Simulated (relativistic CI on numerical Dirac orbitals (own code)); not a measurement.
**Eu³⁺: one ion under different settings**

How much do the settings matter for Eu³⁺? One ion, several inputs.

The numbers are computed with relativistic CI on numerical Dirac orbitals (own code) version 3 (Dirac-Coulomb-Breit CI, KLI orbitals optimised for each configuration, model QED (radiative potential, 1s self-energy scaled to tabulated hydrogen-like ionisation energies), numerical settings as typed), except any that are marked as measured or tabulated.

**1. The atom as given**

- ion: Eu³⁺ (Eu IV)
- nuclear charge: 63
- electrons: 60
- isotope: A = 153

**2. Usual settings**

Settings of the run:

```ini
atom Eu  Z=63  charge=3  electrons=60
nucleus A=153  rms_radius_fm=5.1115
hamiltonian dirac-coulomb  breit=on  qed=on  c_scale=1
orbitals kli  potential=per-configuration
slater_scale 1
correlation none
mixing on
grid step=0.0125 r_max=50.3
scf mixing=0.4 start=green max_iterations=150 tolerance=2e-08 node_fill=0.05
configurations
  [Xe] 4f6
end
```

Run with:

```bash
python run_levels.py task.json out
```

One command runs all members of the session, one after another, from task.json.

From the run's result record (rounded, not every field):

```text
status: converged
levels [i, E_cm, J2, conf, term, w_term, w_jj]:
  - [0, 0, 0, "4f6", "7F", 0.9495, 0.5285]
  - [1, 352.80897, 2, "4f6", "7F", 0.9586, 0.462]
  - [2, 988.48796, 4, "4f6", "7F", 0.9703, 0.4503]
  - [3, 1827.607, 6, "4f6", "7F", 0.9796, 0.4647]
  - [4, 2805.536, 8, "4f6", "7F", 0.9835, 0.4423]
  - [5, 3874.5597, 10, "4f6", "7F", 0.9809, 0.3852]
  - [6, 4999.1647, 12, "4f6", "7F", 0.9716, 0.3386]
  - [7, 19668.454, 0, "4f6", "5D", 0.8446, 0.5018]
  - [8, 21248.218, 2, "4f6", "5D", 0.9025, 0.5449]
  - [9, 23657.872, 4, "4f6", "5D", 0.9467, 0.485]
  - [10, 26594.037, 6, "4f6", "5D", 0.9599, 0.4643]
  - [11, 27104.653, 12, "4f6", "5L", 0.9311, 0.341]
  - [12, 28065.458, 14, "4f6", "5L", 0.9563, 0.3942]
  - [13, 28936.036, 16, "4f6", "5L", 0.9698, 0.5668]
  - "... 16 more rows left out ..."
total_energy [Ha]: -10829.097096
n_levels_all: 295
overlap: 1.57477e-11
scf_iterations: [14]
orbital_energies [Ha]: {"1s": -1775.35, "2s": -292.675, "2p1/2": -277.65, "2p3/2": -253.901, "3s": -65.6801, "3p1/2": -59.2161, "3p3/2": -54.3635, "3d3/2": -43.215, "3d5/2": -42.1606, "4s": -14.2731, "4p1/2": -11.7726, "4p3/2": -10.7088, "4d3/2": -6.59294, "4d5/2": -6.40153, "5s": -3.02259, "5p1/2": -2.32786, "5p3/2": -2.17487, "4f5/2": -1.59291, "4f7/2": -1.56803}
configurations [conf, odd, states, E_av_Ha, breit_Ha, qed_Ha]:
  - ["4f6", 0, 3003, -10845.15411, 9.822, 6.578]
scf_steps of the first configuration [iteration, E_Ha, residual, outer_eigenvalue_Ha]:
  - [1, -10818.5446, 2.47, -3.435]
  - [2, -10842.98299, 0.78, -2.396]
  - [3, -10844.88361, 0.232, -2.171]
  - [4, -10845.08681, 0.153, -2.18]
  - [5, -10845.1538, 0.0144, -2.161]
  - [6, -10845.15612, 0.0108, -2.171]
  - [7, -10845.15381, 0.00168, -2.174]
  - [8, -10845.1539, 0.00118, -2.175]
  - [9, -10845.15413, 6.65e-05, -2.175]
  - [10, -10845.15411, 2.96e-06, -2.175]
  - [11, -10845.15411, 8.75e-07, -2.175]
  - [12, -10845.15411, 6.88e-08, -2.175]
  - [13, -10845.15411, 4.22e-08, -2.175]
  - [14, -10845.15411, 2.44e-09, -2.175]
```

It took 0.2 s on 1 thread, shared host.

**3. End of the grid 150.9, nuclear radius 6.645**

Settings of the run:

```ini
atom Eu  Z=63  charge=3  electrons=60
nucleus A=153  rms_radius_fm=6.6450
hamiltonian dirac-coulomb  breit=on  qed=on  c_scale=1
orbitals kli  potential=per-configuration
slater_scale 1
correlation none
mixing on
grid step=0.0125 r_max=150.9
scf mixing=0.4 start=green max_iterations=150 tolerance=2e-08 node_fill=0.05
configurations
  [Xe] 4f6
end
```

Main fields:

```text
status: converged
levels [i, E_cm, J2, conf, term, w_term]:
  - [0, 0, 0, "4f6", "7F", 0.9495]
  - [1, 352.81982, 2, "4f6", "7F", 0.9586]
  - [2, 988.51686, 4, "4f6", "7F", 0.9703]
  - [3, 1827.6577, 6, "4f6", "7F", 0.9795]
  - [4, 2805.6102, 8, "4f6", "7F", 0.9835]
  - [5, 3874.6575, 10, "4f6", "7F", 0.9809]
  - [6, 4999.2854, 12, "4f6", "7F", 0.9716]
  - [7, 19668.684, 0, "4f6", "5D", 0.8446]
  - "... 22 more rows left out ..."
total_energy [Ha]: -10828.653702
n_levels_all: 295
overlap: 1.57485e-11
scf_iterations: [14]
orbital_energies [Ha]: {"1s": -1775.16, "2s": -292.651, "2p1/2": -277.65, "2p3/2": -253.902, "3s": -65.675, "3p1/2": -59.2162, "3p3/2": -54.3638, "3d3/2": -43.2153, "3d5/2": -42.1609, "4s": -14.2719, "4p1/2": -11.7727, "4p3/2": -10.7089, "4d3/2": -6.59301, "4d5/2": -6.4016, "5s": -3.0224, "5p1/2": -2.32788, "5p3/2": -2.1749, "4f5/2": -1.59295, "4f7/2": -1.56807}
configurations [conf, odd, states, E_av_Ha, breit_Ha, qed_Ha]:
  - ["4f6", 0, 3003, -10844.70192, 9.82, 6.57]
scf_steps of the first configuration [iteration, E_Ha, residual, outer_eigenvalue_Ha]:
  - [1, -10818.09432, 2.47, -3.435]
  - [2, -10842.53101, 0.78, -2.396]
  - [3, -10844.43146, 0.232, -2.171]
  - [4, -10844.63463, 0.153, -2.18]
  - [5, -10844.70161, 0.0144, -2.161]
  - [6, -10844.70393, 0.0108, -2.171]
  - [7, -10844.70162, 0.00168, -2.175]
  - [8, -10844.7017, 0.00118, -2.175]
  - [9, -10844.70193, 6.64e-05, -2.175]
  - [10, -10844.70192, 2.95e-06, -2.175]
  - [11, -10844.70192, 8.75e-07, -2.175]
  - [12, -10844.70192, 6.88e-08, -2.175]
  - [13, -10844.70192, 4.22e-08, -2.175]
  - [14, -10844.70192, 2.43e-09, -2.175]
```

Wall time 0.22 s (1 thread, shared host).

The changed nuclear radius is not that of the isotope named.

**4. Nuclear radius 4.6004**

Settings of the run:

```ini
atom Eu  Z=63  charge=3  electrons=60
nucleus A=153  rms_radius_fm=4.6004
hamiltonian dirac-coulomb  breit=on  qed=on  c_scale=1
orbitals kli  potential=per-configuration
slater_scale 1
correlation none
mixing on
grid step=0.0125 r_max=50.3
scf mixing=0.4 start=green max_iterations=150 tolerance=2e-08 node_fill=0.05
configurations
  [Xe] 4f6
end
```

Main fields:

```text
status: converged
levels [i, E_cm, J2, conf, term, w_term]:
  - [0, 0, 0, "4f6", "7F", 0.9495]
  - [1, 352.80582, 2, "4f6", "7F", 0.9586]
  - [2, 988.47958, 4, "4f6", "7F", 0.9703]
  - [3, 1827.5922, 6, "4f6", "7F", 0.9796]
  - [4, 2805.5145, 8, "4f6", "7F", 0.9835]
  - [5, 3874.5313, 10, "4f6", "7F", 0.9809]
  - [6, 4999.1297, 12, "4f6", "7F", 0.9716]
  - [7, 19668.388, 0, "4f6", "5D", 0.8446]
  - "... 22 more rows left out ..."
total_energy [Ha]: -10829.225072
n_levels_all: 295
overlap: 1.57464e-11
scf_iterations: [14]
orbital_energies [Ha]: {"1s": -1775.4, "2s": -292.682, "2p1/2": -277.65, "2p3/2": -253.901, "3s": -65.6815, "3p1/2": -59.216, "3p3/2": -54.3634, "3d3/2": -43.2149, "3d5/2": -42.1605, "4s": -14.2734, "4p1/2": -11.7726, "4p3/2": -10.7088, "4d3/2": -6.59292, "4d5/2": -6.40151, "5s": -3.02265, "5p1/2": -2.32786, "5p3/2": -2.17487, "4f5/2": -1.5929, "4f7/2": -1.56802}
configurations [conf, odd, states, E_av_Ha, breit_Ha, qed_Ha]:
  - ["4f6", 0, 3003, -10845.28453, 9.822, 6.58]
scf_steps of the first configuration [iteration, E_Ha, residual, outer_eigenvalue_Ha]:
  - [1, -10818.67448, 2.47, -3.435]
  - [2, -10843.11334, 0.78, -2.396]
  - [3, -10845.01402, 0.232, -2.171]
  - [4, -10845.21723, 0.153, -2.18]
  - [5, -10845.28422, 0.0144, -2.161]
  - [6, -10845.28654, 0.0108, -2.171]
  - [7, -10845.28423, 0.00168, -2.174]
  - [8, -10845.28432, 0.00118, -2.175]
  - [9, -10845.28455, 6.65e-05, -2.175]
  - [10, -10845.28453, 2.96e-06, -2.175]
  - [11, -10845.28453, 8.75e-07, -2.175]
  - [12, -10845.28453, 6.88e-08, -2.175]
  - [13, -10845.28453, 4.22e-08, -2.175]
  - [14, -10845.28453, 2.44e-09, -2.175]
```

It took 0.21 s on 1 thread, shared host.

The changed nuclear radius is not that of the isotope named.

**5. Node fill 0.01**

Settings of the run:

```ini
atom Eu  Z=63  charge=3  electrons=60
nucleus A=153  rms_radius_fm=5.1115
hamiltonian dirac-coulomb  breit=on  qed=on  c_scale=1
orbitals kli  potential=per-configuration
slater_scale 1
correlation none
mixing on
grid step=0.0125 r_max=50.3
scf mixing=0.4 start=green max_iterations=150 tolerance=2e-08 node_fill=0.01
configurations
  [Xe] 4f6
end
```

Main fields:

```text
status: converged
levels [i, E_cm, J2, conf, term, w_term]:
  - [0, 0, 0, "4f6", "7F", 0.9518]
  - [1, 343.04737, 2, "4f6", "7F", 0.9603]
  - [2, 963.45966, 4, "4f6", "7F", 0.9714]
  - [3, 1785.3833, 6, "4f6", "7F", 0.9803]
  - [4, 2746.2671, 8, "4f6", "7F", 0.9841]
  - [5, 3799.4868, 10, "4f6", "7F", 0.9817]
  - [6, 4910.1884, 12, "4f6", "7F", 0.9727]
  - [7, 19819.89, 0, "4f6", "5D", 0.8507]
  - "... 22 more rows left out ..."
total_energy [Ha]: -10829.093786
n_levels_all: 295
overlap: 1.58826e-11
scf_iterations: [13]
orbital_energies [Ha]: {"1s": -1775.75, "2s": -292.866, "2p1/2": -277.862, "2p3/2": -254.101, "3s": -65.7646, "3p1/2": -59.3053, "3p3/2": -54.4484, "3d3/2": -43.3065, "3d5/2": -42.2503, "4s": -14.2962, "4p1/2": -11.7966, "4p3/2": -10.7313, "4d3/2": -6.61556, "4d5/2": -6.42366, "5s": -3.03372, "5p1/2": -2.33824, "5p3/2": -2.18464, "4f5/2": -1.61015, "4f7/2": -1.58504}
configurations [conf, odd, states, E_av_Ha, breit_Ha, qed_Ha]:
  - ["4f6", 0, 3003, -10845.1553, 9.827, 6.578]
scf_steps of the first configuration [iteration, E_Ha, residual, outer_eigenvalue_Ha]:
  - [1, -10818.5446, 2.45, -3.435]
  - [2, -10842.9073, 0.774, -2.401]
  - [3, -10844.88915, 0.232, -2.179]
  - [4, -10845.08073, 0.152, -2.188]
  - [5, -10845.15555, 0.0143, -2.171]
  - [6, -10845.15599, 0.0105, -2.18]
  - [7, -10845.15505, 0.00176, -2.184]
  - [8, -10845.15515, 0.00118, -2.184]
  - [9, -10845.15531, 7.28e-05, -2.185]
  - [10, -10845.1553, 9.77e-07, -2.185]
  - [11, -10845.1553, 8.24e-07, -2.185]
  - [12, -10845.1553, 6.57e-08, -2.185]
  - [13, -10845.1553, 9.43e-09, -2.185]
```

It took 0.21 s on 1 thread, shared host.

**6. Potential mixing 0.05, QED terms off, grid step 0.03**

Settings of the run:

```ini
atom Eu  Z=63  charge=3  electrons=60
nucleus A=153  rms_radius_fm=5.1115
hamiltonian dirac-coulomb  breit=on  qed=off  c_scale=1
orbitals kli  potential=per-configuration
slater_scale 1
correlation none
mixing on
grid step=0.03 r_max=50.3
scf mixing=0.05 start=green max_iterations=150 tolerance=2e-08 node_fill=0.05
configurations
  [Xe] 4f6
end
```

Main fields:

```text
status: converged
levels [i, E_cm, J2, conf, term, w_term]:
  - [0, 0, 0, "4f6", "7F", 0.9501]
  - [1, 350.08798, 2, "4f6", "7F", 0.959]
  - [2, 981.4502, 4, "4f6", "7F", 0.9706]
  - [3, 1815.614, 6, "4f6", "7F", 0.9797]
  - [4, 2788.521, 8, "4f6", "7F", 0.9836]
  - [5, 3852.7692, 10, "4f6", "7F", 0.9811]
  - [6, 4973.0441, 12, "4f6", "7F", 0.9718]
  - [7, 19683.684, 0, "4f6", "5D", 0.8461]
  - "... 22 more rows left out ..."
total_energy [Ha]: -10835.674236
n_levels_all: 295
overlap: 6.95201e-09
scf_iterations: [21]
orbital_energies [Ha]: {"1s": -1775.35, "2s": -292.675, "2p1/2": -277.65, "2p3/2": -253.901, "3s": -65.6801, "3p1/2": -59.2161, "3p3/2": -54.3635, "3d3/2": -43.215, "3d5/2": -42.1606, "4s": -14.2731, "4p1/2": -11.7726, "4p3/2": -10.7088, "4d3/2": -6.59294, "4d5/2": -6.40153, "5s": -3.02259, "5p1/2": -2.32786, "5p3/2": -2.17487, "4f5/2": -1.59291, "4f7/2": -1.56803}
configurations [conf, odd, states, E_av_Ha, breit_Ha, qed_Ha]:
  - ["4f6", 0, 3003, -10845.1537, 9.822, 0]
scf_steps of the first configuration [iteration, E_Ha, residual, outer_eigenvalue_Ha]:
  - [1, -10818.5442, 2.47, -3.435]
  - [2, -10822.80544, 2.26, -3.288]
  - [3, -10842.97481, 0.56, -2.031]
  - [4, -10843.25347, 0.521, -2.044]
  - [5, -10843.70242, 0.469, -2.052]
  - [6, -10845.15451, 0.0264, -2.108]
  - [7, -10845.15479, 0.0261, -2.108]
  - [8, -10845.15451, 0.0258, -2.109]
  - [9, -10845.15075, 0.0309, -2.131]
  - [10, -10845.14343, 0.0387, -2.159]
  - [11, -10845.15249, 0.011, -2.164]
  - [12, -10845.15226, 0.0101, -2.167]
  - [13, -10845.15278, 0.00344, -2.176]
  - [14, -10845.15357, 0.000608, -2.175]
  - [15, -10845.15368, 8.83e-05, -2.175]
  - [16, -10845.15369, 7.21e-05, -2.175]
  - [17, -10845.15369, 1.71e-05, -2.175]
  - [18, -10845.1537, 6.6e-06, -2.175]
  - [19, -10845.1537, 9.89e-08, -2.175]
  - [20, -10845.1537, 9.34e-08, -2.175]
  - [21, -10845.1537, 1.31e-08, -2.175]
```

Run time: 0.12 s. Hardware: 1 thread, shared host.

**7. The runs side by side**

| setting | total energy less usual (Ha) | largest shift of a level among the lowest eight of both runs, same label and place (cm⁻¹) | SCF iterations | time | lowest level | kind of change |
| --- | --- | --- | --- | --- | --- | --- |
| usual | 0 | 0 | 14 | 0.2 s | 4f6 7F0 | - |
| end of the grid 150.9, nuclear radius 6.645 | 0.443 | 0.230 | 14 | 0.22 s | 4f6 7F0 | unphysical constant |
| nuclear radius 4.6004 | -0.128 | 0.0667 | 14 | 0.21 s | 4f6 7F0 | unphysical constant |
| node fill 0.01 | 0.00331 | 151 | 13 | 0.21 s | 4f6 7F0 | numerical |
| potential mixing 0.05, QED terms off, grid step 0.03 | -6.58 | 26.1 | 21 | 0.12 s | 4f6 7F0 | model term |

**8. Results**

| quantity | value |
| --- | --- |
| lowest level, usual settings | 4f6 7F0 |
| total energy | -10829.0971 Ha |
| first excitation | 352.8 cm⁻¹ |

**Reading.** Among the runs whose levels can be followed, they move most under «node fill 0.01» (numerical), by up to 151 cm⁻¹. Only the listed configurations are in the model. In a near-neutral ion this small CI can misplace whole configurations by 10,000 cm⁻¹ or more, above all where the count of f electrons changes.
